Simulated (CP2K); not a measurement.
# C2H9NSi (SMILES CNC[SiH3]): GFN1-xTB, part 2 of 2

CP2K 2026.2.

### Step 3. The distorted shape

Contents of run.inp:

```
&GLOBAL
    PROJECT_NAME run
    RUN_TYPE ENERGY_FORCE
    PRINT_LEVEL MEDIUM
&END GLOBAL

&FORCE_EVAL
    METHOD Quickstep
    &DFT
        CHARGE 0
        MULTIPLICITY 1
        ! Quickstep
        &QS
            METHOD XTB
            EPS_DEFAULT 1.0E-10
            &XTB
                GFN_TYPE 1
                CHECK_ATOMIC_CHARGES F
            &END XTB
        &END QS
        ! cluster boundary conditions
        &POISSON
            PERIODIC NONE
            POISSON_SOLVER ANALYTIC
        &END POISSON
        &SCF
            SCF_GUESS ATOMIC
            EPS_SCF 1.0E-06
            MAX_SCF 30
            &OT ON
                MINIMIZER DIIS
                PRECONDITIONER FULL_ALL
            &END OT
            &OUTER_SCF
                EPS_SCF 1.0E-06
                MAX_SCF 8
            &END OUTER_SCF
        &END SCF
        &PRINT
            &MOMENTS
                PERIODIC F
                REFERENCE COM
                MAX_MOMENT 1
            &END MOMENTS
            &MO_CUBES
                NLUMO 1
                NHOMO -1
                WRITE_CUBE F
            &END MO_CUBES
            &HIRSHFELD OFF
            &END HIRSHFELD
        &END PRINT
    &END DFT
    &SUBSYS
        ! box in angstrom
        &CELL
            ABC [angstrom] 11.7 13.1 10.8
            PERIODIC NONE
        &END CELL
        &COORD
            UNIT bohr
            C     -1.8702563     3.6190164     0.1513557
            N     -1.4012584     0.7555276     0.3511281
            C      0.8718478    -0.1673825    -0.5519796
            Si     1.3401919    -3.8162377    -0.2305201
            H     -3.3303929     4.0748372     1.1777246
            H      0.2133709     4.6762558     1.1684422
            H     -1.7036335     3.8762724    -2.1917365
            H     -1.4604276     0.2067228     2.4517968
            H      2.5967709     0.4249578     0.2875936
            H      0.9318882     0.2341541    -2.6090938
            H      3.6625047    -4.7407786    -1.3319016
            H     -1.0410539    -4.9159449    -1.4568655
            H      1.1422147    -4.4837040     2.5892819
        &END COORD
        &TOPOLOGY
            &CENTER_COORDINATES
            &END CENTER_COORDINATES
        &END TOPOLOGY
    &END SUBSYS
    ! extra output
    &PRINT
        &FORCES ON
        &END FORCES
    &END PRINT
&END FORCE_EVAL
```

On the command line:

```
$ OMP_NUM_THREADS=1 cp2k.psmp run.inp > run.out
```

What it wrote:

```text
CP2K| version string:                                       CP2K version 2026.2
 CP2K| Input file name                                                   run.inp

 GLOBAL| Basis set file name                                           BASIS_SET
 GLOBAL| Potential file name                                           POTENTIAL
 GLOBAL| Coordinate file name                                      __STD_INPUT__
 GLOBAL| Method name                                                        CP2K
 GLOBAL| Project name                                                        run
 GLOBAL| Run type                                                   ENERGY_FORCE
 GLOBAL| FFT library                                                       FFTW3
 GLOBAL| Diagonalization library                                       ScaLAPACK
 GLOBAL| Global print level                                               MEDIUM
 GLOBAL| Total number of message passing processes                             1
 GLOBAL| Number of threads for this process                                    1
 GLOBAL| CPU model name                                                  UNKNOWN

 CELL| Volume [angstrom^3]:                                          1655.316000
 CELL| Vector a [angstrom]:      11.700     0.000     0.000   |a| =    11.700000
 CELL| Vector b [angstrom]:       0.000    13.100     0.000   |b| =    13.100000
 CELL| Vector c [angstrom]:       0.000     0.000    10.800   |c| =    10.800000
 CELL| Angle (b,c), alpha [degree]:                                    90.000000
 CELL| Angle (a,c), beta  [degree]:                                    90.000000
 CELL| Angle (a,b), gamma [degree]:                                    90.000000
 CELL| Numerically orthorhombic:                                             YES
 CELL| Periodicity                                                          NONE

 GENERATE|  Preliminary Number of Bonds generated:                             0
 GENERATE|  Achieved consistency in connectivity generation.

 xTB| Parameter file                                             xTB1_parameters
 xTB| Basis expansion STO-NG                                                   6
 xTB| Basis expansion STO-NG for Hydrogen                                      4
 xTB| Repulsive pair potential accuracy                               0.1000E-09
 xTB| Repulsive enhancement factor                                      0.000000
 xTB| Halogen interaction potential                                            T
 xTB| Halogen interaction potential cutoff radius                         20.000
 xTB| Nonbonded interactions                                                   F
 xTB| vdW potential type:                                              DFTD3(BJ)
 xTB| D3 Dispersion: Parameter                                         dftd3.dat
 xTB| Huckel constants ks kp kd                        1.850     2.250     2.000
 xTB| Huckel constants ksp k2sh                                  2.080     2.850
 xTB| Mataga-Nishimoto exponent                                            2.000
 xTB| Repulsion potential exponent                                         1.500
 xTB| Coordination number scaling kcn(s) kcn(p) kc     0.006    -0.003    -0.005
 xTB| Electronegativity scaling                                           -0.007
 xTB| Halogen potential scaling kxr kx2                          1.300     0.440
 xTB| SCC mixer:                                                       AUTO
 xTB| tblite accuracy:                                                 1.000E+00
 xTB| tblite SCC mixer damping:                                            0.400
 xTB| tblite SCC mixer iterations:                                           250
 xTB| tblite SCC mixer memory:                                               250
 xTB| tblite SCC mixer solver:                                         GVD
 xTB| tblite SCC mixer omega0:                                         1.000E-02
 xTB| tblite SCC mixer min weight:                                     1.000E+00
 xTB| tblite SCC mixer max weight:                                     1.000E+05
 xTB| tblite SCC mixer weight factor:                                  1.000E-02

 vdW POTENTIAL|                                                   Pair Potential
 vdW POTENTIAL|          DFT-D3 (Version 3.1)
 vdW POTENTIAL|          Potential Form: S. Grimme et al, JCP 132: 154104 (2010)
 vdW POTENTIAL|          BJ Damping: S. Grimme et al, JCC 32: 1456 (2011)
 vdW POTENTIAL|          Cutoff Radius [Bohr]:                             15.00
 vdW POTENTIAL|          s6 Scaling Factor:                               1.0000
 vdW POTENTIAL|          a1 Damping Factor:                               0.6300
 vdW POTENTIAL|          s8 Scaling Factor:                               2.4000
 vdW POTENTIAL|          a2 Damping Factor:                               5.0000
 vdW POTENTIAL|          Cutoff for CN calculation:                   0.1000E-05

 ATOMIC KIND INFORMATION

  1. Atomic kind: C                                     Number of atoms:       2

     Orbital Basis Set                                             Carbon_STO-6G

       Number of orbital shell sets:                                           2
       Number of orbital shells:                                               2
       Number of primitive Cartesian functions:                               12
       Number of Cartesian basis functions:                                    4
       Number of spherical basis functions:                                    4
       Norm type:                                                              2

[... 112 lines left out ...]
 Number of orbital functions:                                                 39
 Number of independent orbital functions:                                     39

 SCF WAVEFUNCTION OPTIMIZATION

  ----------------------------------- OT ---------------------------------------
  Minimizer      : DIIS                : direct inversion
                                         in the iterative subspace
                                         using   7 DIIS vectors
                                         safer DIIS on
  Preconditioner : FULL_ALL            : diagonalization, state selective
  Precond_solver : DEFAULT
  stepsize       :    0.15000000                  energy_gap     :    0.08000000
  eps_taylor     :   0.10000E-15                  max_taylor     :             4
  ----------------------------------- OT ---------------------------------------

  Step     Update method      Time    Convergence         Total energy    Change
  ------------------------------------------------------------------------------
     1 OT DIIS     0.15E+00    0.0     0.04539807       -13.9893087658 -1.40E+01
     2 OT DIIS     0.15E+00    0.0     0.03529266       -14.0151638592 -2.59E-02
     3 OT DIIS     0.15E+00    0.0     0.00777560       -14.0371848647 -2.20E-02
[... 6 lines of this table left out ...]
    10 OT DIIS     0.15E+00    0.0     0.00000028       -14.0386828227 -4.72E-11

  *** SCF run converged in    10 steps ***

  Core Hamiltonian energy:                                    -14.19059632333975
  Repulsive potential energy:                                   0.13765236918030
  Electronic energy:                                            0.01755323286152
  DFTB3 3rd order energy:                                       0.00068845361278
  Dispersion energy:                                           -0.00398055502020
  Correction for halogen bonding:                               0.00000000000000

  Total energy:                                               -14.03868282270535

  outer SCF iter =    1 RMS gradient =   0.28E-06 energy =        -14.0386828227
  outer SCF loop converged in   1 iterations or   10 steps

 MULLIKEN POPULATION ANALYSIS

  # Atom   Element   Kind        Atomic population                    Net charge
       1     C          1                 3.941577                      0.058423
       3     C          1                 3.998420                      0.001580
       2     N          2                 5.369171                     -0.369171
[... 9 lines of this table left out ...]
      13     H          4                 1.079566                     -0.079566
 # Total charge                          26.000000                      0.000000

 TB_DIPOLE| Dipole type                                             non-periodic
 TB_DIPOLE| Ref. Point [Bohr]      10.98248611      11.75545751      10.13087348
 TB_DIPOLE| Moment [a.u.]           0.21618679       0.22041835       0.09825913
 TB_DIPOLE| Moment [Debye]          0.54949196       0.56024752       0.24974978
 TB_DIPOLE| Derivative [a.u.]       0.00000000       0.00000000       0.00000000

 -------------------------------------------------------------------------------
 ----                             MULTIGRID INFO                            ----
 -------------------------------------------------------------------------------
 total grid count     :          3422              cutoff [a.u.]            1.00

 PW_GRID| Information for grid number                                          2
 PW_GRID| Cutoff [a.u.]                                                      1.0
 PW_GRID| spherical cutoff:                                                   NO
 PW_GRID|   Bounds   1             -4       4                Points:           9
 PW_GRID|   Bounds   2             -6       5                Points:          12
 PW_GRID|   Bounds   3             -4       4                Points:           9
 PW_GRID| Volume element (a.u.^3)   11.49         Volume (a.u.^3)     11170.6262
 PW_GRID| Grid span                                                    FULLSPACE

 POISSON| Solver                                                        ANALYTIC
 POISSON| Periodicity                                                       NONE

  Eigenvalues of the occupied subspace spin            1
 ---------------------------------------------
      -0.74358464     -0.64262685     -0.61484242     -0.59664413
      -0.55765290     -0.52819133     -0.52003348     -0.49810346
      -0.48165333     -0.47536403     -0.46348396     -0.43021035
      -0.38438089
 Fermi Energy [eV] :  -10.459536

 ENERGY| Total FORCE_EVAL ( QS ) energy [hartree]            -14.038682822709273

 FORCES| Atomic forces [hartree/bohr]
 FORCES|   Atom     x               y               z               |f|
 FORCES|      1  1.76008549E-01 -4.27887983E-02 -7.92605199E-02   1.97717274E-01
 FORCES|      2 -5.97732976E-02  2.41769629E-02  9.39739247E-02   1.13966974E-01
 FORCES|      3  3.07662213E-02 -5.31960673E-02 -4.54747690E-02   7.64482607E-02
[... 10 lines of this table left out ...]
 FORCES| Sum     2.12503626E-16  3.94649591E-17 -7.21644966E-16
 FORCES| Total atomic force                                       7.53317152E-16

 MEMORY| Estimated peak process memory [MiB]                                 156

 -------------------------------------------------------------------------------
 ----                             MULTIGRID INFO                            ----
 -------------------------------------------------------------------------------
 total grid count     :         16208              cutoff [a.u.]            1.00

 -------------------------------------------------------------------------------
 -                                                                             -
 -                                T I M I N G                                  -
 -                                                                             -
 -------------------------------------------------------------------------------
 SUBROUTINE                       CALLS  ASD         SELF TIME        TOTAL TIME
                                MAXIMUM       AVERAGE  MAXIMUM  AVERAGE  MAXIMUM
 CP2K                                 1  1.0    0.007    0.007    0.273    0.273
 qs_forces                            1  2.0    0.000    0.000    0.154    0.154
 qs_energies                          1  3.0    0.000    0.000    0.150    0.150
 scf_env_do_scf                       1  4.0    0.000    0.000    0.127    0.127
 scf_env_do_scf_inner_loop           10  5.0    0.001    0.001    0.117    0.117
 qs_init_subsys                       1  2.0    0.002    0.002    0.110    0.110
 qs_scf_new_mos                      10  6.0    0.000    0.000    0.107    0.107
 qs_scf_loop_do_ot                   10  7.0    0.000    0.000    0.107    0.107
 dbcsr_multiply_generic             255 11.1    0.006    0.006    0.102    0.102
 ot_scf_mini                         10  8.0    0.000    0.000    0.102    0.102
 qs_dispersion_pairpot_init           1  3.0    0.097    0.097    0.097    0.097
 ot_mini                             10  9.0    0.000    0.000    0.072    0.072
 qs_ot_get_derivative                10 10.0    0.000    0.000    0.057    0.057
 make_m2s                           510 12.1    0.003    0.003    0.042    0.042
 qs_ot_get_derivative_taylor          9 11.0    0.000    0.000    0.040    0.040
 -------------------------------------------------------------------------------

 -------------------------------------------------------------------------------
```

Run time: 0.68 s. Hardware: 1 thread of Arm Neoverse N1, shared host; peak memory 0.15 GiB.

### Step 4. What came out

This closing draws on all 2 parts.

At GFN1-xTB:

```
                                                  quantity          value
                                 first shape: total energy   -14.11929 Eh
    first shape: dipole moment (from atomic charges alone)         0.91 D
                                  first shape: HOMO energy      -10.64 eV
                            first shape: dispersion energy  -10.40 kJ/mol
                     first shape: largest force on an atom     0.990 eV/Å
                             distorted shape: total energy   -14.03868 Eh
distorted shape: dipole moment (from atomic charges alone)         0.82 D
                              distorted shape: HOMO energy      -10.46 eV
                        distorted shape: dispersion energy  -10.45 kJ/mol
                 distorted shape: largest force on an atom    10.167 eV/Å
                    energy change with the atoms displaced       2.193 eV
```

What this shows: With the atoms displaced the energy rises by 2.19 eV (212 kJ/mol). The first shape isn't relaxed at this level, so the change isn't measured from a minimum. The largest force (first shape) is 0.99 eV/Å: the shape isn't a stationary point for this species at this level. The dipole (first shape) comes from point charges on the atoms alone, without atomic dipoles, so it is partial. The dipole (distorted shape) comes from point charges on the atoms alone, without atomic dipoles, so it is partial.
